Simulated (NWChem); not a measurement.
Species: C$_{2}$H$_{2}$BrF; SMILES C(/Br)=C/F

Results from NWChem. Pople sets run with spherical d functions. All runs use the structure optimised with PBE0/def2-SVP. Total energies compare along this basis series because the functional is fixed.

| level | basis functions | energy (Ha) | highest occupied level (eV) | orbital gap (eV) | dipole (D) |
|---|---|---|---|---|---|
| TPSS/STO-3G | 35 | -2720.7985 | -3.05 | 5.54 | 1.23 |
| TPSS/3-21G | 53 | -2737.9184 | -5.76 | 5.37 | 1.80 |
| TPSS/6-31G* | 78 | -2750.9922 | … | 5.36 | … |
| TPSS/6-311G** | 110 | -2751.3164 | -6.10 | 5.27 | 1.98 |

### Question
Complete the blanks.

### Answer

- TPSS/6-31G*, highest occupied level (eV): -5.91
- TPSS/6-31G*, dipole (D): 2.03
